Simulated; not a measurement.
# CsLi3O2: from a guess to a relaxed structure, part 3 of 3

The task: take a trial cell of CsLi3O2 to zero force and stress.

DFT PBE, scalar-relativistic, plane waves, PAW.

### Step 4. Spin check on a coarse mesh

File input.yaml:

```yaml
crystal:
  lattice:
    - [7.3274092078, 0.0, 0.0]
    - [-3.6637046039, 6.3457225179, 0.0]
    - [0.0, 0.0, 4.8342483832]
  atoms:
    - { symbol: Cs, position: [0.0, 0.0, 0.5] }
    - { symbol: Li, position: [0.5342687776, 0.4657312224, 0.5] }
    - { symbol: Li, position: [0.5342687776, 0.0685375553, 0.5] }
    - { symbol: Li, position: [0.9314624447, 0.4657312224, 0.5] }
    - { symbol: O, position: [0.6666666667, 0.3333333333, 0.5], spin: 1.0 }
    - { symbol: O, position: [0.0, 0.0, 0.0], spin: 1.0 }
basis:
  ecutwfc: 420
kpoints:
  mp_grid: { grid: [3, 3, 4] }
hamiltonian:
  xc: pbe
scf:
  occupations: { method: gaussian, width: 0.1 }
  lower_state_search: "off"
output:
  forces: true
  stress: true
  eigenvalues: true
  populations: true
magnetization:
  spin_polarized: true
```

Run with:

```sh
> dft run input.yaml --threads 1 --pin off --max-ram 2560MiB --backend cpu --events-out ev --progress --plain --runs-dir out
```

Standard output, shortened:

```text
[...]
SCF converged after 30 iterations
Magnetization: 0.7615 μB (15.3807 up, 14.6193 down)
Absolute magnetization: 0.7655 μB (∫|ρ↑−ρ↓|, with the PAW one-centre terms)
Spin contamination: 0.0026 ħ² per cell (⟨S²⟩ above its minimum at these occupations)
[...]
        0.000000       0.000000      -0.300956
  P = ⅓ Tr σ = -0.0486 GPa (-0.486 kbar)
--- Band table (eV; the first three rows and the last of 18) ---
[... band rows left out ...]
[...]
--- Löwdin populations: 6 sites ---
  site symbol       q [e]    m [muB]
     0     Cs      7.9806     0.0861
     1     Li      2.2922     0.1353
     2     Li      2.2922     0.1353
     3     Li      2.2922     0.1353
     4      O      7.4353     0.0214
     5      O      7.0731     0.1715
  spilling = 0.021144 (of n_electrons = 30.000000)
```

Run time: 42 s. Hardware: 1 thread of Arm Neoverse N1, shared host; peak memory 0.45 GiB.

Per atom:

| atom | moment in the atom's sphere (μB) | Löwdin electrons |
| --- | --- | --- |
| Cs1 | 0.02 | 7.98 |
| Li2 | 0.00 | 2.29 |
| Li3 | 0.00 | 2.29 |
| Li4 | 0.00 | 2.29 |
| O5 | 0.01 | 7.44 |
| O6 | 0.16 | 7.07 |

The Löwdin counts miss 0.63 of the 30 electrons, which the atomic orbitals do not span, so they are no charges.

The same cell is solved with trial moments on O. The largest site moment that stays is 0.16 μB and the cell's total 0.76 μB. The workflow keeps spin only above 0.25 μB on a site, so the next run goes without spin, although a moment survived, so a magnetic state may lie a little lower.

### Step 5. Full relaxation

The end of the coarse run is made exact in the group found at a tolerance of 0.06 Å and reduced to its primitive cell.

File input.yaml:

```yaml
crystal:
  lattice:
    - [7.3274092078, 0.0, 0.0]
    - [-3.6637046039, 6.3457225179, 0.0]
    - [0.0, 0.0, 4.8342483832]
  atoms:
    - { symbol: Cs, position: [0.0, 0.0, 0.5] }
    - { symbol: Li, position: [0.5342687776, 0.4657312224, 0.5] }
    - { symbol: Li, position: [0.5342687776, 0.0685375553, 0.5] }
    - { symbol: Li, position: [0.9314624447, 0.4657312224, 0.5] }
    - { symbol: O, position: [0.6666666667, 0.3333333333, 0.5] }
    - { symbol: O, position: [0.0, 0.0, 0.0] }
basis:
  ecutwfc: 420
kpoints:
  mp_grid: { grid: [6, 6, 8] }
hamiltonian:
  xc: pbe
scf:
  occupations: { method: gaussian, width: 0.1 }
output:
  forces: true
  stress: true
  eigenvalues: true
  write_density: true
  write_potential: true
  elf: true
  volumetric_format: npy
relax:
  adjacent_minimum: "off"
  f_tol: 0.01
  max_steps: 80
  cell: { stress_tol: 0.05 }
```

Run with:

```sh
> dft run input.yaml --threads 1 --pin off --max-ram 2560MiB --backend cpu --events-out ev --progress --plain --runs-dir out
```

Standard output:

```text
Warning: RAYON_NUM_THREADS=1 ignored (pool sized by the plan → 1); use --threads N
[... 10 set-up lines as earlier in the session ...]
Crystal: 6 atoms, lattice volume = 224.781 Å³
Basis set: ecut = 420 eV, 4409 PW (Γ), exchange–correlation on 100×100×72 points (8 copies of the dense FFT grid, shifted against one another)
Bands: 21, of which v1, the nominal top of the filled ones, is band 15 counted from 1 (14 counted from 0)
[... 1 set-up line as earlier in the session ...]
Space group: P-6m2 (ITA 187), of the structure as read, at distance tolerance 6.1e-5 Å
k-points: 35 of 288 (time reversal used)
[... 10 set-up lines as earlier in the session ...]
SCF iter   1: F=—  HF=-7418.139742 eV  |F-HF|=—  |Δ(HF+E_count)|=         —  Δρ=4.35e-3  dr2=5.77e-2  ethr=1.77e-3  ⟨swp⟩=6.4  Hψ=4102  notcnv=0
preconditioner: auto → LDOS  [metal: Δε(μ)=0.005 eV  Ē_g=6.463 eV  σ=0.100 eV  W_gap=0.03  n_scr=26 (ndim 8)  ℏωp=10.5 eV  f_vac=0.201  D(μ)=2.67/eV (n_scr^D=8)  β→1.0]
SCF iter   2: F=—  HF=-7418.130666 eV  |F-HF|=—  |Δ(HF+E_count)|=   9.08e-3  Δρ=1.51e-3  dr2=6.62e-3  ethr=1.92e-4  ⟨swp⟩=2.2  Hψ=1609  notcnv=0  defer=43
SCF iter   3: F=—  HF=-7418.139229 eV  |F-HF|=—  |Δ(HF+E_count)|=   8.56e-3  Δρ=1.24e-3  dr2=4.39e-3  ethr=2.21e-5  ⟨swp⟩=2.0  Hψ=1272  notcnv=0  defer=43
SCF iter   4: F=—  HF=-7418.140758 eV  |F-HF|=—  |Δ(HF+E_count)|=   1.53e-3  Δρ=1.17e-3  dr2=3.37e-3  ethr=1.46e-5  ⟨swp⟩=2.0  Hψ=1071  notcnv=0  defer=43
SCF iter   5: F=—  HF=-7418.140731 eV  |F-HF|=—  |Δ(HF+E_count)|=   2.73e-5  Δρ=3.96e-4  dr2=5.29e-4  ethr=1.12e-5  ⟨swp⟩=2.0  Hψ=855  notcnv=0  defer=43
SCF iter   6: F=—  HF=-7418.140857 eV  |F-HF|=—  |Δ(HF+E_count)|=   1.27e-4  Δρ=3.06e-4  dr2=2.18e-4  ethr=1.76e-6  ⟨swp⟩=2.0  Hψ=983  notcnv=0  defer=43
SCF iter   7: F=—  HF=-7418.140852 eV  |F-HF|=—  |Δ(HF+E_count)|=   5.51e-6  Δρ=4.54e-5  dr2=8.30e-6  ethr=7.25e-7  ⟨swp⟩=2.3  Hψ=1093  notcnv=0  defer=43
SCF iter   8: F=—  HF=-7418.140769 eV  |F-HF|=—  |Δ(HF+E_count)|=   8.33e-5  Δρ=1.14e-5  dr2=7.01e-7  ethr=2.77e-8  ⟨swp⟩=2.3  Hψ=1100  notcnv=0  defer=43
SCF iter   9: F=-7418.140770 eV  HF=-7418.140769 eV  |F-HF|=7.41e-8  |Δ(HF+E_count)|=   8.23e-7  Δρ=3.39e-6  dr2=5.62e-8  ethr=3.33e-10  ⟨swp⟩=11.7  Hψ=5193  notcnv=0
SCF 1 converged in 9 iterations: F = -7418.140770 eV  dr2 = 5.62e-8
relax step   1: F+E_penalty+E_count = -7418.14076953 eV  Δ(F+E_penalty+E_count) = +0.000e0 eV  max|allowed force component| = 6.679e-2 eV/Å  Δτ_max = 0.0000 Å  P = -0.372 GPa  Ω = 224.781 Å³  (9 SCF iters, dr2 threshold 1.00e-7 eV, accepted)
Crystal: 6 atoms, lattice volume = 219.503 Å³
Basis set: ecut = 420 eV, 4299 PW (Γ), exchange–correlation on 100×100×72 points (8 copies of the dense FFT grid, shifted against one another)
[... 2 set-up lines as earlier in the session ...]
iter 1 solved again at ethr=9.86e-5 eV; its pass at ethr=3.10e-3 eV (dr2=2.96e-2 eV) is discarded
SCF iter   1: F=—  HF=-7418.179297 eV  |F-HF|=—  |Δ(HF+E_count)|=         —  Δρ=3.57e-3  dr2=2.94e-2  ethr=9.86e-5  ⟨swp⟩=1.1  Hψ=4071  notcnv=0
preconditioner: auto → LDOS  [metal: Δε(μ)=0.042 eV  Ē_g=6.514 eV  σ=0.100 eV  W_gap=0.23  n_scr=26 (ndim 8)  ℏωp=10.6 eV  f_vac=0.186  D(μ)=2.29/eV (n_scr^D=8)  β→1.0]
SCF iter   2: F=—  HF=-7418.183024 eV  |F-HF|=—  |Δ(HF+E_count)|=   3.73e-3  Δρ=4.78e-3  dr2=4.36e-2  ethr=9.80e-5  ⟨swp⟩=2.0  Hψ=1238  notcnv=0
SCF iter   3: F=—  HF=-7418.174393 eV  |F-HF|=—  |Δ(HF+E_count)|=   8.63e-3  Δρ=6.53e-4  dr2=7.63e-4  ethr=9.80e-5  ⟨swp⟩=2.0  Hψ=1393  notcnv=0
SCF iter   4: F=—  HF=-7418.174363 eV  |F-HF|=—  |Δ(HF+E_count)|=   2.94e-5  Δρ=6.54e-5  dr2=1.60e-5  ethr=2.54e-6  ⟨swp⟩=2.0  Hψ=1056  notcnv=0
SCF iter   5: F=—  HF=-7418.174298 eV  |F-HF|=—  |Δ(HF+E_count)|=   6.57e-5  Δρ=9.18e-5  dr2=1.81e-5  ethr=5.32e-8  ⟨swp⟩=2.0  Hψ=1106  notcnv=0
SCF iter   6: F=—  HF=-7418.174296 eV  |F-HF|=—  |Δ(HF+E_count)|=   1.99e-6  Δρ=4.33e-5  dr2=4.27e-6  ethr=5.32e-8  ⟨swp⟩=2.0  Hψ=997  notcnv=0
SCF iter   7: F=-7418.174295 eV  HF=-7418.174295 eV  |F-HF|=1.16e-7  |Δ(HF+E_count)|=   4.51e-7  Δρ=1.05e-5  dr2=3.21e-7  ethr=2.00e-9  ⟨swp⟩=10.6  Hψ=5116  notcnv=0
SCF 2 converged in 7 iterations: F = -7418.174295 eV  dr2 = 3.21e-7
relax step   2: F+E_penalty+E_count = -7418.17429503 eV  Δ(F+E_penalty+E_count) = -3.353e-2 eV  max|allowed force component| = 4.022e-2 eV/Å  Δτ_max = 0.0010 Å  P = +0.062 GPa  Ω = 219.503 Å³  energy of the carried Pulay correction = +3.559e-3 eV  (7 SCF iters, dr2 threshold 6.00e-7 eV, accepted)
Crystal: 6 atoms, lattice volume = 219.683 Å³
iter 1 solved again at ethr=3.31e-7 eV; its pass at ethr=3.10e-3 eV (dr2=9.92e-5 eV) is discarded
SCF iter   1: F=—  HF=-7418.174425 eV  |F-HF|=—  |Δ(HF+E_count)|=         —  Δρ=1.96e-4  dr2=9.48e-5  ethr=3.31e-7  ⟨swp⟩=1.0  Hψ=3319  notcnv=0
preconditioner: auto → LDOS  [metal: Δε(μ)=0.042 eV  Ē_g=6.463 eV  σ=0.100 eV  W_gap=0.23  n_scr=26 (ndim 8)  ℏωp=10.6 eV  f_vac=0.206  D(μ)=2.31/eV (n_scr^D=8)  β→1.0]
SCF iter   2: F=—  HF=-7418.174411 eV  |F-HF|=—  |Δ(HF+E_count)|=   1.37e-5  Δρ=4.03e-4  dr2=3.43e-4  ethr=3.16e-7  ⟨swp⟩=2.0  Hψ=1106  notcnv=0
SCF iter   3: F=—  HF=-7418.174341 eV  |F-HF|=—  |Δ(HF+E_count)|=   6.97e-5  Δρ=2.99e-5  dr2=1.52e-6  ethr=3.16e-7  ⟨swp⟩=2.0  Hψ=1056  notcnv=0
SCF iter   4: F=—  HF=-7418.174341 eV  |F-HF|=—  |Δ(HF+E_count)|=   1.81e-7  Δρ=1.25e-5  dr2=3.08e-7  ethr=5.06e-9  ⟨swp⟩=2.0  Hψ=1116  notcnv=0
SCF iter   5: F=-7418.174341 eV  HF=-7418.174341 eV  |F-HF|=5.59e-9  |Δ(HF+E_count)|=   5.20e-8  Δρ=9.19e-7  dr2=4.83e-9  ethr=3.37e-10  ⟨swp⟩=8.4  Hψ=4189  notcnv=0
SCF 3 converged in 5 iterations: F = -7418.174341 eV  dr2 = 4.83e-9
relax step   3: F+E_penalty+E_count = -7418.17434111 eV  Δ(F+E_penalty+E_count) = -4.608e-5 eV  max|allowed force component| = 2.123e-2 eV/Å  Δτ_max = 0.0014 Å  P = +0.029 GPa  Ω = 219.683 Å³  energy of the carried Pulay correction = +3.436e-3 eV  (5 SCF iters, dr2 threshold 1.01e-7 eV, accepted)
Crystal: 6 atoms, lattice volume = 219.799 Å³
iter 1 solved again at ethr=4.06e-7 eV; its pass at ethr=3.10e-3 eV (dr2=1.22e-4 eV) is discarded
SCF iter   1: F=—  HF=-7418.174416 eV  |F-HF|=—  |Δ(HF+E_count)|=         —  Δρ=2.22e-4  dr2=1.22e-4  ethr=4.06e-7  ⟨swp⟩=1.0  Hψ=3319  notcnv=0
preconditioner: auto → LDOS  [metal: Δε(μ)=0.042 eV  Ē_g=6.460 eV  σ=0.100 eV  W_gap=0.23  n_scr=26 (ndim 8)  ℏωp=10.6 eV  f_vac=0.206  D(μ)=2.31/eV (n_scr^D=8)  β→1.0]
SCF iter   2: F=—  HF=-7418.174491 eV  |F-HF|=—  |Δ(HF+E_count)|=   7.52e-5  Δρ=4.69e-4  dr2=4.67e-4  ethr=4.06e-7  ⟨swp⟩=2.0  Hψ=1091  notcnv=0  recentre
SCF iter   3: F=—  HF=-7418.174396 eV  |F-HF|=—  |Δ(HF+E_count)|=   9.45e-5  Δρ=2.58e-5  dr2=1.56e-6  ethr=4.06e-7  ⟨swp⟩=2.0  Hψ=1051  notcnv=0
SCF iter   4: F=—  HF=-7418.174324 eV  |F-HF|=—  |Δ(HF+E_count)|=   7.26e-5  Δρ=6.44e-6  dr2=8.06e-8  ethr=5.20e-9  ⟨swp⟩=2.1  Hψ=1248  notcnv=0
SCF iter   5: F=-7418.174324 eV  HF=-7418.174324 eV  |F-HF|=1.24e-9  |Δ(HF+E_count)|=   9.98e-9  Δρ=1.97e-6  dr2=1.27e-8  ethr=9.39e-11  ⟨swp⟩=8.0  Hψ=3960  notcnv=0
SCF 4 converged in 5 iterations: F = -7418.174324 eV  dr2 = 1.27e-8
relax step   4: F+E_penalty+E_count = -7418.17432384 eV  Δ(F+E_penalty+E_count) = +1.727e-5 eV  max|allowed force component| = 7.892e-4 eV/Å  Δτ_max = 0.0015 Å  P = +0.002 GPa  Ω = 219.799 Å³  energy of the carried Pulay correction = +3.357e-3 eV  (5 SCF iters, dr2 threshold 2.82e-8 eV, accepted)
Basis set: ecut = 420 eV, 4299 PW (Γ), exchange–correlation on 100×100×64 points (8 copies of the dense FFT grid, shifted against one another)
Initial wavefunctions: pseudopotential atomic-orbital guess (no wavefunctions were taken with the density)
iter 1 solved again at ethr=4.36e-8 eV; its pass at ethr=3.10e-3 eV (dr2=1.31e-5 eV) is discarded
SCF iter   1: F=—  HF=-7418.172163 eV  |F-HF|=—  |Δ(HF+E_count)|=         —  Δρ=8.27e-5  dr2=1.95e-6  ethr=4.36e-8  ⟨swp⟩=3.1  Hψ=6127  notcnv=0
preconditioner: auto → LDOS  [metal: Δε(μ)=0.042 eV  Ē_g=6.462 eV  σ=0.100 eV  W_gap=0.23  n_scr=26 (ndim 8)  ℏωp=10.6 eV  f_vac=0.206  D(μ)=2.31/eV (n_scr^D=8)  β→1.0]
SCF iter   2: F=—  HF=-7418.172138 eV  |F-HF|=—  |Δ(HF+E_count)|=   2.46e-5  Δρ=3.64e-5  dr2=2.23e-6  ethr=6.49e-9  ⟨swp⟩=2.0  Hψ=1153  notcnv=0
SCF iter   3: F=—  HF=-7418.172138 eV  |F-HF|=—  |Δ(HF+E_count)|=   4.81e-7  Δρ=2.26e-5  dr2=1.06e-6  ethr=6.49e-9  ⟨swp⟩=2.0  Hψ=1092  notcnv=0
SCF iter   4: F=—  HF=-7418.172138 eV  |F-HF|=—  |Δ(HF+E_count)|=   2.90e-8  Δρ=8.42e-6  dr2=1.38e-7  ethr=3.53e-9  ⟨swp⟩=2.0  Hψ=847  notcnv=0
SCF iter   5: F=—  HF=-7418.172138 eV  |F-HF|=—  |Δ(HF+E_count)|=   3.81e-9  Δρ=1.91e-6  dr2=7.32e-9  ethr=4.61e-10  ⟨swp⟩=2.0  Hψ=931  notcnv=0
SCF iter   6: F=—  HF=-7418.172138 eV  |F-HF|=—  |Δ(HF+E_count)|=   1.19e-9  Δρ=2.67e-7  dr2=2.20e-10  ethr=2.44e-11  ⟨swp⟩=2.0  Hψ=1011  notcnv=0
SCF iter   7: F=-7418.172138 eV  HF=-7418.172138 eV  |F-HF|=5.46e-12  |Δ(HF+E_count)|=  4.46e-11  Δρ=5.40e-8  dr2=1.63e-11  ethr=1.00e-12  ⟨swp⟩=6.1  Hψ=3104  notcnv=0
SCF 5 converged in 7 iterations: F = -7418.172138 eV  dr2 = 1.63e-11
relax step   5: F+E_penalty+E_count = -7418.17213801 eV  Δ(F+E_penalty+E_count) = +2.186e-3 eV  max|allowed force component| = 8.805e-4 eV/Å  Δτ_max = 0.0000 Å  P = -0.018 GPa  Ω = 219.799 Å³  stress off target by 4.67e-2 GPa  SCF on the basis re-selected at this cell (its energy is not comparable with the rows above)  (7 SCF iters)
basis re-selected at this cell: Δ(F+E_penalty+E_count) = +2.186e-3 eV, ΔP = -0.019 GPa vs the last step (what re-selecting the basis moved, of the pressure what is left beyond the Pulay correction that the steps carried, after the strain that the cell walked since its last selection, with what the two solves' SCF thresholds leave and, on support functions, any second-order correction that the steps lacked; it is no measure of the basis error at this ecutwfc). The dense FFT grid was sized anew with the basis: this SCF ran on 50×50×32 points, the steps before it on 50×50×36, so part of this shift can come from that change (see relax.cell in the input reference). This SCF's stress stands 4.67e-2 GPa from its target on what of the cell is left free (relax.cell.stress_tol is 5.00e-2 GPa) and its largest allowed force component is 8.80e-4 eV/Å (relax.f_tol is 1.00e-2 eV/Å): within both
SCF converged after 7 iterations
Free energy (F): -7418.172138 eV
Harris-Foulkes:  -7418.172138 eV  (|F-HF|=5.46e-12)
Internal energy: -7418.160584 eV  (E = F + TS)
E sigma→0 (E₀):  -7418.166361 eV
Entropy (-TS):   -0.011554 eV (-1.926 meV/atom)
Fermi energy:    0.536155 eV
--- Per-component energies (eV) ---
  E_band       = -439.518830
  E_kinetic    = 556.995629
  E_local      = -2412.959134  (includes V_loc(G=0)·N_el)
  E_nonlocal   = 27.483363
  E_hartree    = 936.686298
  E_xc         = -353.570833
  E_vxc        = -355.481311  (∫ρ·V_xc dr)
  E_paw        = -5444.911839  (= ΣΔE_a)
  E_vpaw       = -128.934877  (= ΣTr[D̂ρ^β])
  E_aug_tail   = 0.004815  (compensation charges beyond the density's cutoff)
  E_ewald      = -727.888885
  E_smearing   = -0.011554  (= −TS)
  E_closure    = -0.000000  (closes the sum)
  Σ components = -7418.172138   (vs F -7418.172138, Δ=0.00e0)
--- Forces (eV/Å), atoms counted from 1 ---
  atom   1  Cs     0.00000000     0.00000000     0.00000000
  atom   2  Li     0.00076253    -0.00044025     0.00000000
  atom   3  Li     0.00000000     0.00088050     0.00000000
  atom   4  Li    -0.00076253    -0.00044025     0.00000000
  atom   5  O     -0.00000000    -0.00000000     0.00000000
  atom   6  O     -0.00000000     0.00000000     0.00000000
  max |Σ_I F_I| component: 1.05e-17 eV/Å
--- Stress (GPa, compression-positive) ---
       -0.003596      -0.000000       0.000000
       -0.000000      -0.003596       0.000000
        0.000000       0.000000      -0.046669
  P = ⅓ Tr σ = -0.0180 GPa (-0.180 kbar)
--- Band table (eV; the first three rows and the last of 35) ---
  k-point 0: bands = ["-45.9043", "-45.8907", "-45.8907", "-21.0390", "-15.7417", "-15.0483", "-8.5468", "-7.9891", "-7.9891", "-1.8558", "-1.8558", "-1.0868", "-0.4097", "-0.4097", "-0.1036", "1.6743", "2.6071", "2.6071", "4.0621", "4.4989", "4.4989"]
  k-point 1: bands = ["-45.9043", "-45.8907", "-45.8907", "-21.0149", "-15.7410", "-15.1933", "-8.2256", "-7.9757", "-7.9757", "-1.8503", "-1.8503", "-1.1459", "-0.4989", "-0.4989", "0.0102", "1.2265", "2.6828", "2.6828", "4.1525", "4.5587", "4.5587"]
  k-point 2: bands = ["-45.9043", "-45.8907", "-45.8907", "-20.9545", "-15.7391", "-15.5157", "-7.9426", "-7.9426", "-7.3999", "-1.8367", "-1.8367", "-1.2684", "-0.7041", "-0.7041", "0.1434", "0.3106", "2.9037", "2.9037", "3.8010", "4.6155", "4.7320"]
  k-point 34: bands = ["-45.9042", "-45.8907", "-45.8907", "-20.8631", "-15.9252", "-15.7367", "-7.8962", "-7.8897", "-5.8824", "-1.8565", "-1.8156", "-1.6611", "-1.4577", "-1.0083", "-0.9173", "1.4658", "2.7279", "2.7413", "3.6276", "3.9858", "4.0780"]
--- Relaxed structure (4 steps of the walk, 4 accepted, 1 SCFs on fresh bases) ---
  F+E_penalty+E_count = -7418.17213801 eV   max|allowed force component| = 8.805e-4 eV/Å   (the final SCF, on the basis selected at the relaxed cell)
  cell:  # Å, volume = 219.7985 Å³
    - [7.346108834610311, 1.547317762604357e-34, 0.0]
    - [-3.6730544173051554, 6.361916869737827, 0.0]
    - [0.0, 0.0, 4.703048623400053]
  atoms:
    - { symbol: Cs, position: [-6.175024676047342e-18, -1.5690998267833375e-17, 0.5] }
    - { symbol: Li, position: [0.5341205390676054, 0.46587946093239474, 0.5] }
    - { symbol: Li, position: [0.5341205390676054, 0.06824107813521056, 0.5] }
    - { symbol: Li, position: [0.9317589218647895, 0.46587946093239474, 0.5] }
    - { symbol: O, position: [0.6666666666666669, 0.3333333333333333, 0.5] }
    - { symbol: O, position: [-6.175024676047344e-18, -1.5690998267833375e-17, 0.0] }
```

It took 2.5 min on 1 thread of Arm Neoverse N1, shared host; peak memory 0.53 GiB.

Relaxation path:

```csv
step,energy from step 1 (eV/cell),largest force component (eV/Å),pressure (GPa),volume (Å³)
1,0.0000,0.0668,-0.37,224.78
2,-0.0335,0.0402,0.06,219.50
3,-0.0336,0.0212,0.03,219.68
4,-0.0336,0.0008,0.00,219.80
5,-0.0314,0.0009,-0.02,219.80
```

Step 1 is the start. Step 5 repeats the geometry before it on a plane-wave basis chosen anew for that cell, so its energy need not be comparable with the rows above.

|  | before | after | change |
| --- | --- | --- | --- |
| a (Å) | 7.327 | 7.346 | +0.3 % |
| b (Å) | 7.327 | 7.346 | +0.3 % |
| c (Å) | 4.834 | 4.703 | -2.7 % |
| volume (Å³/atom) | 37.46 | 36.63 | -2.2 % |
| shortest distance (Å) | 1.680 | 1.686 | +0.4 % |
| space group (0.01 Å) | P-6m2 | P-6m2 | same |

The run keeps the 12 symmetry operations of the start, so it could not have lowered the symmetry.

Density in a lattice plane of the grid's cell (edges 7.35 and 7.35 Å, at 0.500 of the third edge), which holds Cs and Li and O.

Values in e/Å³, 12 rows by 12 columns:
```
 1.10  0.65  0.08  0.01  0.01  0.02  0.02  0.01  0.01  0.08  0.64  1.11
 0.38  0.08  0.02  0.01  0.01  0.02  0.02  0.01  0.02  0.08  0.37  0.64
 0.04  0.01  0.01  0.01  0.02  0.02  0.01  0.01  0.01  0.04  0.08  0.08
 0.01  0.01  0.01  0.02  0.02  0.02  0.01  0.01  0.01  0.02  0.02  0.02
 0.09  0.02  0.02  0.02  0.02  0.02  0.02  0.09  0.04  0.05  0.05  0.04
 1.74  0.02  0.02  0.01  0.01  0.02  2.34  3.69  0.19  0.29  0.18  4.19
 0.09  0.01  0.01  0.01  0.01  0.09  3.69  0.78  2.05  1.87  0.51  4.04
 0.01  0.01  0.02  0.01  0.01  0.04  0.19  2.05  7.30  1.99  0.18  0.04
 0.04  0.08  0.08  0.04  0.02  0.05  0.29  1.87  1.99  0.31  0.05  0.02
 0.38  0.64  0.37  0.08  0.02  0.05  0.18  0.51  0.18  0.05  0.02  0.08
 1.10  1.11  0.64  0.08  0.02  0.04  4.19  4.04  0.04  0.02  0.08  0.64
-0.06  1.10  0.38  0.04  0.01  0.09  1.74  0.09  0.01  0.04  0.38  1.10
```
Columns run along the first of these edges and rows up along the second, over one cell in 12 and 12 even steps from the bottom left corner. Atoms in the plane (fractional): Cs at (1.00, 1.00), Li at (0.53, 0.47), Li at (0.53, 0.07), Li at (0.93, 0.47), O at (0.67, 0.33).

ELF in the same plane.

Values, 12 rows by 12 columns:
```
0.70 0.89 0.45 0.03 0.05 0.01 0.04 0.05 0.03 0.45 0.89 0.72
0.84 0.45 0.04 0.20 0.72 0.69 0.71 0.20 0.04 0.45 0.84 0.89
0.16 0.03 0.20 0.87 0.98 0.98 0.88 0.19 0.03 0.15 0.40 0.41
0.02 0.05 0.72 0.98 0.99 0.98 0.69 0.07 0.01 0.02 0.03 0.02
0.16 0.01 0.69 0.98 0.98 0.66 0.02 0.15 0.01 0.30 0.29 0.01
0.99 0.04 0.71 0.88 0.69 0.02 0.90 0.84 0.26 0.71 0.23 0.87
0.16 0.05 0.20 0.19 0.07 0.15 0.84 0.22 0.82 0.83 0.13 0.90
0.01 0.03 0.04 0.03 0.01 0.01 0.26 0.82 0.31 0.82 0.22 0.01
0.16 0.45 0.45 0.15 0.02 0.30 0.71 0.83 0.82 0.72 0.29 0.02
0.84 0.89 0.84 0.40 0.03 0.29 0.23 0.13 0.22 0.29 0.03 0.41
0.70 0.72 0.89 0.41 0.02 0.01 0.87 0.90 0.01 0.02 0.41 0.88
0.04 0.70 0.84 0.16 0.02 0.16 0.99 0.16 0.01 0.16 0.84 0.70
```
Columns run along the first of these edges and rows up along the second, over one cell in 12 and 12 even steps from the bottom left corner. Atoms in the plane (fractional): Cs at (1.00, 1.00), Li at (0.53, 0.47), Li at (0.53, 0.07), Li at (0.93, 0.47), O at (0.67, 0.33).

Both are smooth fields of the valence electrons: close to the nuclei they are not physical.


### Step 6. What came out

The summary covers parts 1 to 3. Changes of volume or cell count from the first structure of part 1.

| quantity | value |
| --- | --- |
| symmetry at the end (tolerance 0.05 Å) | space group P-6m2 (No. 187) |
| conventional cell | a = 7.346 Å, b = 7.346 Å, c = 4.703 Å, α = 90.00°, β = 90.00°, γ = 120.00° |
| volume | 36.63 Å³/atom |
| energy over the elements (uncorrected; H, N, O, F and Cl as molecules) | -0.57 eV/atom |
| gap on the mesh | none (metal) |

**Reading.** The space group P-6m2 (No. 187) is kept, and the volume per atom grows by 82.8 % from the first guess. It lies below the elements, which doesn't yet make it stable: competing phases were not computed in this session. No finished test with a distortion of lower symmetry is shown, so the end may be a saddle point. Some metallic runs here have no spin polarisation while others do; where cell and settings agree, the difference is what magnetism gains. Other magnetic orders were not searched.
